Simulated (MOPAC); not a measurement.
# CH4BrClSi (SMILES ClC[SiH2]Br), step by step

We compute a structure relaxation (singlet CH4BrClSi, AM1), then a geometry optimisation (singlet CH4BrClSi, AM1), then a calculation of the kind “saddle” (singlet CH4BrClSi, AM1), then a transition-state search (singlet CH4BrClSi, AM1), then vibrational wavenumbers (singlet CH4BrClSi, AM1), then a reaction path (singlet CH4BrClSi, AM1) of CH4BrClSi. 

The calculation is run with MOPAC 23.2.5.

7 further runs of the same task are left out: 2 that didn't finish, 5 set aside as unsound or not needed.

## (1) The structure to begin with

CH4BrClSi: 8 atoms, total charge 0, spin state singlet. As SMILES, `ClC[SiH2]Br`. The coordinates come from a GFN2-xTB relaxation. This is one conformer, not always the lowest. The run starts from this shape.

Bond lengths: Cl1–C2 1.794 Å, C2–Si3 1.902 Å, Si3–Br4 2.206 Å, C2–H5 1.088 Å, C2–H6 1.087 Å, Si3–H7 1.457 Å, Si3–H8 1.451 Å. Some angles: Cl1–C2–Si3 108.9°, C2–Si3–Br4 108.2°, Cl1–C2–H5 106.9°, Cl1–C2–H6 106.9°, Si3–C2–H5 113.3°, Si3–C2–H6 112.1°, C2–Si3–H7 109.5°, C2–Si3–H8 110.9°, Br4–Si3–H7 105.6°, Br4–Si3–H8 107.1°.

## (2) A geometry optimisation at AM1 (run 1)

The input, job.mop:

```
AM1 CYCLES=200 GNORM=0.2 AUX(PRECISION=9) THREADS=1
job CH4BrClSi

Cl -0.969360 1 1.500960 1 1.328430 1
C -0.596200 1 0.757210 1 -0.260970 1
Si 0.703890 1 -0.609050 1 -0.012260 1
Br -0.284300 1 -2.338120 1 0.935970 1
H -1.536540 1 0.387840 1 -0.665770 1
H -0.233540 1 1.553550 1 -0.905910 1
H 1.165110 1 -1.084400 1 -1.310170 1
H 1.750930 1 -0.167990 1 0.890680 1
```

Launch:

```
$ mopac job.mop
```

job.out, cut to the lines that bear on the results:

```text
MOPAC v23.2.5
AM1 CALCULATION RESULTS
[...]
 *  GNORM      - EXIT WHEN GRADIENT NORM DROPS BELOW 0.200
[...]
           Empirical Formula: C H4 Cl Si Br  =     8 atoms
      MOLECULAR POINT GROUP   :   C1
[...]
 CYCLE:     1 TIME:   0.000 TIME LEFT:  2.00D  GRAD.:    68.758 HEAT: -39.01620
[...]
 CYCLE:    22 TIME:   0.000 TIME LEFT:  2.00D  GRAD.:     0.192 HEAT: -42.74720
[...]
     SCF FIELD WAS ACHIEVED
[...]
          FINAL HEAT OF FORMATION =        -42.74720 KCAL/MOL =    -178.85430 KJ/MOL
          COSMO AREA              =        134.88 SQUARE ANGSTROMS
          COSMO VOLUME            =        129.89 CUBIC ANGSTROMS
          GRADIENT NORM           =          0.19232          =       0.06800 PER ATOM
          IONIZATION POTENTIAL    =         10.845273 EV
          HOMO LUMO ENERGIES (EV) =        -10.845 -1.029
          NO. OF FILLED LEVELS    =         13
          MOLECULAR WEIGHT        =        159.4851         POINT GROUP:  C1
[...]
                             CARTESIAN COORDINATES
   1   Cl       -0.928582866     1.458834943     1.295043433
   2    C       -0.572770755     0.768330082    -0.260308678
   3   Si        0.632455950    -0.556975715     0.004726124
   4   Br       -0.287219117    -2.377252743     0.956517157
   5    H       -1.535949878     0.424822741    -0.703344520
   6    H       -0.178094525     1.584716830    -0.909790083
   7    H        1.197875888    -0.955771178    -1.289299516
   8    H        1.742480183    -0.079775631     0.834378675
           Empirical Formula: C H4 Cl Si Br  =     8 atoms
      MOLECULAR POINT GROUP   :   C1
[...]
              NET ATOMIC CHARGES AND DIPOLE CONTRIBUTIONS
  ATOM NO.   TYPE          CHARGE      No. of ELECS.   s-Pop       p-Pop
    1         Cl          -0.081771        7.0818     1.98389     5.09788
    2          C          -0.457046        4.4570     1.28005     3.17699
    3         Si           0.831143        3.1689     0.84383     2.32503
    4         Br          -0.235822        7.2358     1.96415     5.27167
    5          H           0.128564        0.8714     0.87144
    6          H           0.126863        0.8731     0.87314
    7          H          -0.163441        1.1634     1.16344
    8          H          -0.148490        1.1485     1.14849
 DIPOLE           X         Y         Z       TOTAL
 POINT-CHG.     1.232     0.245    -1.573     2.013
 HYBRID        -0.352     0.909    -0.316     1.025
 SUM            0.881     1.154    -1.889     2.382
[...]
 * JOB ENDED NORMALLY *
[...]
```

Wall time 0.06 s (1 thread of Intel Xeon 6975P-C (Granite Rapids), shared host).

The path in brief:

```
step  energy from the first frame kept (eV)  largest force (eV/Å)
   0                                 0.0000                1.9092
   1                                -0.0240                2.4561
   2                                -0.1154                0.5583
   3                                -0.1263                0.6200
   4                                -0.1423                0.2826
   5                                -0.1505                0.3152
   6                                -0.1551                0.1798
   7                                -0.1574                0.1182
   8                                -0.1581                0.1330
   9                                -0.1594                0.0805
  10                                -0.1600                0.0467
  11                                -0.1604                0.0496
  12                                -0.1607                0.0442
  13                                -0.1610                0.0354
  14                                -0.1612                0.0259
  15                                -0.1613                0.0291
  16                                -0.1615                0.0278
  17                                -0.1617                0.0347
  18                                -0.1617                0.0226
  19                                -0.1618                0.0075
  20                                -0.1618                0.0064
  21                                -0.1618                0.0048
```

After the run. Bond lengths: Cl1–C2 1.739 Å, C2–Si3 1.811 Å, Si3–Br4 2.251 Å, C2–H5 1.114 Å, C2–H6 1.115 Å, Si3–H7 1.467 Å, Si3–H8 1.466 Å. Some angles: Cl1–C2–Si3 107.2°, C2–Si3–Br4 112.4°, Cl1–C2–H5 107.5°, Cl1–C2–H6 107.6°, Si3–C2–H5 114.1°, Si3–C2–H6 112.7°, C2–Si3–H7 109.0°, C2–Si3–H8 110.4°, Br4–Si3–H7 108.1°, Br4–Si3–H8 109.5°.

## (3) Base: a geometry optimisation at AM1 (run 2)

The input, input.mop:

```
AM1 SINGLET GNORM=0.2 CYCLES=200 AUX(PRECISION=6) T=10M THREADS=1


Cl    -0.969360 +1     1.500960 +1     1.328430 +1
C     -0.596200 +1     0.757210 +1    -0.260970 +1
Si     0.703890 +1    -0.609050 +1    -0.012260 +1
Br    -0.284300 +1    -2.338120 +1     0.935970 +1
H     -1.536540 +1     0.387840 +1    -0.665770 +1
H     -0.233540 +1     1.553550 +1    -0.905910 +1
H     -0.303662 +1    -3.235478 +1     0.378605 +1
H      1.750930 +1    -0.167990 +1     0.890680 +1
```

Launch:

```
$ mopac input.mop
```

input.out, cut to the lines that bear on the results:

```text
MOPAC v23.2.5
AM1 CALCULATION RESULTS
[...]
 *  GNORM      - EXIT WHEN GRADIENT NORM DROPS BELOW 0.200
[...]
           Empirical Formula: C H4 Cl Si Br  =     8 atoms
      MOLECULAR POINT GROUP   :   C1
[...]
 CYCLE:     1 TIME:   0.000 TIME LEFT: 10.00M  GRAD.:   533.132 HEAT:  78.79465
[...]
 CYCLE:    53 TIME:   0.008 TIME LEFT: 10.00M  GRAD.:     0.169 HEAT:  5.921506
[...]
     SCF FIELD WAS ACHIEVED
[...]
          FINAL HEAT OF FORMATION =          5.92151 KCAL/MOL =      24.77558 KJ/MOL
          COSMO AREA              =        135.40 SQUARE ANGSTROMS
          COSMO VOLUME            =        131.10 CUBIC ANGSTROMS
          GRADIENT NORM           =          0.16878          =       0.05967 PER ATOM
          IONIZATION POTENTIAL    =          7.240487 EV
          HOMO LUMO ENERGIES (EV) =         -7.240 -1.082
          NO. OF FILLED LEVELS    =         13
          MOLECULAR WEIGHT        =        159.4851         POINT GROUP:  C1
[...]
              NET ATOMIC CHARGES AND DIPOLE CONTRIBUTIONS
  ATOM NO.   TYPE          CHARGE      No. of ELECS.   s-Pop       p-Pop
    1         Cl          -0.123434        7.1234     1.98478     5.13865
    2          C          -0.424793        4.4248     1.28643     3.13837
    3         Si           0.257047        3.7430     1.18061     2.56235
    4         Br           0.052621        6.9474     1.94136     5.00602
    5          H           0.123495        0.8765     0.87650
    6          H           0.119667        0.8803     0.88033
    7          H           0.177677        0.8223     0.82232
    8          H          -0.182280        1.1823     1.18228
 DIPOLE           X         Y         Z       TOTAL
 POINT-CHG.    -0.228    -4.749    -1.336     4.939
 HYBRID        -0.502     3.234     1.379     3.552
 SUM           -0.730    -1.515     0.044     1.682
[...]
 * JOB ENDED NORMALLY *
[...]
```

Wall time 0.08 s (1 thread of Intel Xeon 6975P-C (Granite Rapids), shared host).

The path in brief:

```
step  energy from the first frame kept (eV)  largest force (eV/Å)
   0                                 0.0000               16.3865
   3                                -2.8948                1.8003
   6                                -2.9865                0.4214
   9                                -3.0569                0.2791
  12                                -3.1074                0.2065
  15                                -3.1233                0.1719
  18                                -3.1308                0.0865
  21                                -3.1420                0.1276
  24                                -3.1510                0.1056
  27                                -3.1557                0.1143
  30                                -3.1573                0.0395
  33                                -3.1584                0.0644
  36                                -3.1594                0.0426
  39                                -3.1596                0.0142
  42                                -3.1597                0.0102
  45                                -3.1599                0.0101
  48                                -3.1600                0.0095
  51                                -3.1601                0.0080
  52                                -3.1601                0.0042
```

After the run. Bond lengths: Cl1–C2 1.762 Å, C2–Si3 1.784 Å, Si3–Br4 2.457 Å, C2–H5 1.112 Å, C2–H6 1.113 Å, Br4–H7 1.443 Å, Si3–H8 1.457 Å. Angles: Cl1–C2–Si3 98.8°, C2–Si3–Br4 114.9°, Cl1–C2–H5 107.5°, Cl1–C2–H6 108.3°, Si3–C2–H5 117.6°, Si3–C2–H6 115.6°, C2–Si3–H8 110.8°, Br4–Si3–H8 107.3°, Si3–Br4–H7 81.2°, H5–C2–H6 108.1°.

## (4) A calculation of the kind “saddle” at AM1 (run 3)

The input, ch4brclsi.mop:

```
AM1 CHARGE=0 SINGLET SADDLE BAR=0.03 XYZ AUX(PRECISION=6) T=10M THREADS=1
saddle of CH4BrClSi
ClC[SiH2]Br
Cl    -0.928583     1.458835     1.295043
C     -0.572771     0.768330    -0.260309
Si     0.632456    -0.556976     0.004726
Br    -0.287219    -2.377253     0.956517
H     -1.535950     0.424823    -0.703345
H     -0.178095     1.584717    -0.909790
H      1.197876    -0.955771    -1.289300
H      1.742480    -0.079776     0.834379

Cl    -0.975599     1.132468     1.308382
C     -0.475272     0.916306    -0.367575
Si     0.598972    -0.491488    -0.151129
Br    -0.355134    -2.327095     1.173849
H     -1.395151     0.773621    -0.975560
H      0.021509     1.852110    -0.706906
H      0.007822    -3.072685    -0.007500
H      1.847090    -0.097602     0.489507
```

Launch:

```
$ mopac ch4brclsi.mop
```

ch4brclsi.out, cut to the lines that bear on the results:

```text
MOPAC v23.2.5
AM1 CALCULATION RESULTS
[...]
           Empirical Formula: C H4 Cl Si Br  =     8 atoms
      MOLECULAR POINT GROUP   :   C1
[...]
 GRADIENT NORM       0.169611
[...]
 GRADIENT NORM       2.307147
[...]
 GRADIENT NORM       9.357795
[...]
     SCF FIELD WAS ACHIEVED
[...]
          FINAL HEAT OF FORMATION =         11.94857 KCAL/MOL =      49.99282 KJ/MOL
          COSMO AREA              =        134.37 SQUARE ANGSTROMS
          COSMO VOLUME            =        130.06 CUBIC ANGSTROMS
          GRADIENT NORM           =          5.00734          =       1.77036 PER ATOM
          IONIZATION POTENTIAL    =          8.017411 EV
          HOMO LUMO ENERGIES (EV) =         -8.017 -1.531
          NO. OF FILLED LEVELS    =         13
          MOLECULAR WEIGHT        =        159.4851         POINT GROUP:  C1
[...]
                             CARTESIAN COORDINATES
   1   Cl       -1.080059089     1.100067140     1.216277909
   2    C       -0.558990919     0.764087711    -0.426548117
   3   Si        0.458382667    -0.678427735    -0.122027273
   4   Br       -0.508031786    -2.403353470     1.304873182
   5    H       -1.470138046     0.636785589    -1.048852457
   6    H       -0.012068167     1.661061193    -0.805318824
   7    H        0.089734202    -2.545803461    -0.179938891
   8    H        1.772835001    -0.315951467     0.403454049
           Empirical Formula: C H4 Cl Si Br  =     8 atoms
      MOLECULAR POINT GROUP   :   C1
[...]
              NET ATOMIC CHARGES AND DIPOLE CONTRIBUTIONS
  ATOM NO.   TYPE          CHARGE      No. of ELECS.   s-Pop       p-Pop
    1         Cl          -0.103655        7.1037     1.98475     5.11891
    2          C          -0.413623        4.4136     1.28024     3.13338
    3         Si           0.288796        3.7112     1.05924     2.65196
    4         Br          -0.169724        7.1697     1.96526     5.20447
    5          H           0.125362        0.8746     0.87464
    6          H           0.126903        0.8731     0.87310
    7          H           0.284998        0.7150     0.71500
    8          H          -0.139057        1.1391     1.13906
 DIPOLE           X         Y         Z       TOTAL
 POINT-CHG.     0.744    -2.926    -2.629     4.003
 HYBRID        -0.585     2.656     1.399     3.059
 SUM            0.159    -0.269    -1.230     1.269
[...]
 * JOB ENDED NORMALLY *
[...]
```

Run time: 0.46 s. Hardware: 1 thread of Intel Xeon 6975P-C (Granite Rapids), shared host.

## (5) Base: a transition-state search at AM1 (run 4)

The input, ch4brclsi.mop:

```
am1 gnorm=0.1 ts cycles=150 aux(precision=9) threads=1
CH4BrClSi ts

Cl    -1.080059 1     1.100067 1     1.216278 1
C     -0.558991 1     0.764088 1    -0.426548 1
Si     0.458383 1    -0.678428 1    -0.122027 1
Br    -0.508032 1    -2.403353 1     1.304873 1
H     -1.470138 1     0.636786 1    -1.048852 1
H     -0.012068 1     1.661061 1    -0.805319 1
H      0.089734 1    -2.545803 1    -0.179939 1
H      1.772835 1    -0.315951 1     0.403454 1
```

Launch:

```
$ mopac ch4brclsi.mop
```

ch4brclsi.out:

```text
MOPAC v23.2.5
AM1 CALCULATION RESULTS

 *  AM1        - The AM1 Hamiltonian to be used
 *  TS         - USE EF ROUTINE FOR TS SEARCH
 *  THREADS=1  - MULTI-THREADING NOT USED
 *  CYCLES=    - DO A MAXIMUM OF 150 STEPS
 *  GNORM      - EXIT WHEN GRADIENT NORM DROPS BELOW 0.100
 *  AUX        - OUTPUT AUXILIARY INFORMATION
am1 gnorm=0.1 ts cycles=150 aux(precision=9) threads=1
 CH4BrClSi ts

   ATOM   CHEMICAL          X               Y               Z
  NUMBER   SYMBOL      (ANGSTROMS)     (ANGSTROMS)     (ANGSTROMS)

     1      Cl         -1.08005900  *   1.10006700  *   1.21627800  *
     2       C         -0.55899100  *   0.76408800  *  -0.42654800  *
     3      Si          0.45838300  *  -0.67842800  *  -0.12202700  *
     4      Br         -0.50803200  *  -2.40335300  *   1.30487300  *
     5       H         -1.47013800  *   0.63678600  *  -1.04885200  *
     6       H         -0.01206800  *   1.66106100  *  -0.80531900  *
     7       H          0.08973400  *  -2.54580300  *  -0.17993900  *
     8       H          1.77283500  *  -0.31595100  *   0.40345400  *

          CARTESIAN COORDINATES

    NO.       ATOM           X           Y           Z

     1        Cl         -1.0801      1.1001      1.2163
     2         C         -0.5590      0.7641     -0.4265
     3        Si          0.4584     -0.6784     -0.1220
     4        Br         -0.5080     -2.4034      1.3049
     5         H         -1.4701      0.6368     -1.0489
     6         H         -0.0121      1.6611     -0.8053
     7         H          0.0897     -2.5458     -0.1799
     8         H          1.7728     -0.3160      0.4035

           Empirical Formula: C H4 Cl Si Br  =     8 atoms

      MOLECULAR POINT GROUP   :   C1

      RHF CALCULATION, NO. OF DOUBLY OCCUPIED LEVELS = 13

          Transition state refinement using EF

          HESSIAN CALCULATED NUMERICALLY

 CYCLE:     1 TIME:   0.023 TIME LEFT:  2.00D  GRAD.:    10.588 HEAT:  11.97945
 CYCLE:     2 TIME:   0.000 TIME LEFT:  2.00D  GRAD.:     2.188 HEAT:  12.10301
 CYCLE:     3 TIME:   0.000 TIME LEFT:  2.00D  GRAD.:     3.072 HEAT:  12.08133
 CYCLE:     4 TIME:   0.000 TIME LEFT:  2.00D  GRAD.:     0.461 HEAT:  12.07403
 CYCLE:     5 TIME:   0.000 TIME LEFT:  2.00D  GRAD.:     0.608 HEAT:  12.07327
 CYCLE:     6 TIME:   0.008 TIME LEFT:  2.00D  GRAD.:     0.123 HEAT:  12.07264
 CYCLE:     7 TIME:   0.000 TIME LEFT:  2.00D  GRAD.:     0.067 HEAT:  12.07257

     GRADIENT =  0.06708 IS LESS THAN CUTOFF =  0.10000

 -------------------------------------------------------------------------------
 am1 gnorm=0.1 ts cycles=150 aux(precision=9) threads=1
 CH4BrClSi ts

     GEOMETRY OPTIMISED USING EIGENVECTOR FOLLOWING (TS).
     SCF FIELD WAS ACHIEVED

                              AM1 CALCULATION

          FINAL HEAT OF FORMATION =         12.07257 KCAL/MOL =      50.51162 KJ/MOL

          COSMO AREA              =        134.84 SQUARE ANGSTROMS
          COSMO VOLUME            =        130.61 CUBIC ANGSTROMS

          GRADIENT NORM           =          0.06708          =       0.02372 PER ATOM
          IONIZATION POTENTIAL    =          7.844382 EV
          HOMO LUMO ENERGIES (EV) =         -7.844 -1.499
          NO. OF FILLED LEVELS    =         13
          MOLECULAR WEIGHT        =        159.4851         POINT GROUP:  C1

          MOLECULAR DIMENSIONS (Angstroms)

            Atom       Atom       Distance
            H     6   Br     4     4.61074
            H     5    H     8     3.51995
            H     7   Cl     1     3.22026

          SCF CALCULATIONS        =         32

          WALL-CLOCK TIME         =      0.031 SECONDS
          COMPUTATION TIME        =      0.030 SECONDS

   ATOM   CHEMICAL          X               Y               Z
  NUMBER   SYMBOL      (ANGSTROMS)     (ANGSTROMS)     (ANGSTROMS)

     1      Cl         -1.05477068  *   1.16058462  *   1.21264356  *
     2       C         -0.58251581  *   0.73761524  *  -0.42386922  *
     3      Si          0.47497859  *  -0.65316500  *  -0.08909699  *
     4      Br         -0.50979326  *  -2.43398371  *   1.28009851  *
     5       H         -1.51118822  *   0.54336262  *  -1.00470926  *
     6       H         -0.07118793  *   1.61668408  *  -0.87828713  *
     7       H          0.05650261  *  -2.56274314  *  -0.16769365  *
     8       H          1.76554228  *  -0.28937369  *   0.47909946  *

                             CARTESIAN COORDINATES

   1   Cl       -1.054770683     1.160584617     1.212643559
   2    C       -0.582515810     0.737615245    -0.423869222
   3   Si        0.474978592    -0.653165001    -0.089096991
   4   Br       -0.509793264    -2.433983714     1.280098507
   5    H       -1.511188222     0.543362621    -1.004709255
   6    H       -0.071187929     1.616684077    -0.878287129
   7    H        0.056502611    -2.562743139    -0.167693652
   8    H        1.765542282    -0.289373688     0.479099458

           Empirical Formula: C H4 Cl Si Br  =     8 atoms

      MOLECULAR POINT GROUP   :   C1

                  EIGENVALUES
 -37.61100 -32.17988 -28.75515 -16.33977 -15.91235 -15.49327 -14.64898 -13.25735
 -12.46151 -11.88761 -11.56407 -11.21740  -7.84438  -1.49892   0.32787   1.19581
   1.43843   1.98185   3.67314   4.21899

              NET ATOMIC CHARGES AND DIPOLE CONTRIBUTIONS

  ATOM NO.   TYPE          CHARGE      No. of ELECS.   s-Pop       p-Pop
    1         Cl          -0.104946        7.1049     1.98471     5.12023
    2          C          -0.421422        4.4214     1.27931     3.14212
    3         Si           0.261914        3.7381     1.09329     2.64480
    4         Br          -0.132427        7.1324     1.96206     5.17037
    5          H           0.125974        0.8740     0.87403
    6          H           0.126207        0.8738     0.87379
    7          H           0.291189        0.7088     0.70881
    8          H          -0.146489        1.1465     1.14649
 DIPOLE           X         Y         Z       TOTAL
 POINT-CHG.     0.512    -3.424    -2.392     4.207
 HYBRID        -0.583     2.969     1.343     3.310
 SUM           -0.071    -0.455    -1.048     1.145

          ATOMIC ORBITAL ELECTRON POPULATIONS

     Atom    s        px        py        pz
    1 Cl   1.98471   1.93064   1.93252   1.25708
    2  C   1.27931   1.11247   1.14772   0.88192
    3 Si   1.09329   0.70573   1.21505   0.72401
    4 Br   1.96206   1.90282   1.74704   1.52051
    5  H   0.87403
    6  H   0.87379
    7  H   0.70881
    8  H   1.14649

 *                    *
 * JOB ENDED NORMALLY *
 *                    *

 TOTAL JOB TIME:             0.03 SECONDS

 == MOPAC DONE ==
```

It took 0.06 s on 1 thread of Intel Xeon 6975P-C (Granite Rapids), shared host.

Steps, from the record of the run:

```
step  energy from the first frame kept (eV)  largest force (eV/Å)
   0                                 0.0000                0.3868
   1                                 0.0054                0.0533
   2                                 0.0044                0.0823
   3                                 0.0041                0.0112
   4                                 0.0041                0.0118
   5                                 0.0040                0.0036
   6                                 0.0040                0.0019
```

After the run. Bond lengths: Cl1–C2 1.755 Å, C2–Si3 1.779 Å, Si3–Br4 2.453 Å, C2–H5 1.112 Å, C2–H6 1.114 Å, Br4–H7 1.560 Å, Si3–H8 1.456 Å. Angles: Cl1–C2–Si3 100.0°, C2–Si3–Br4 115.7°, Cl1–C2–H5 107.7°, Cl1–C2–H6 108.3°, Si3–C2–H5 117.3°, Si3–C2–H6 114.9°, C2–Si3–H8 113.9°, Br4–Si3–H8 108.6°, Si3–Br4–H7 52.8°, H5–C2–H6 107.9°.

(Part 1 of 2 ends here.)
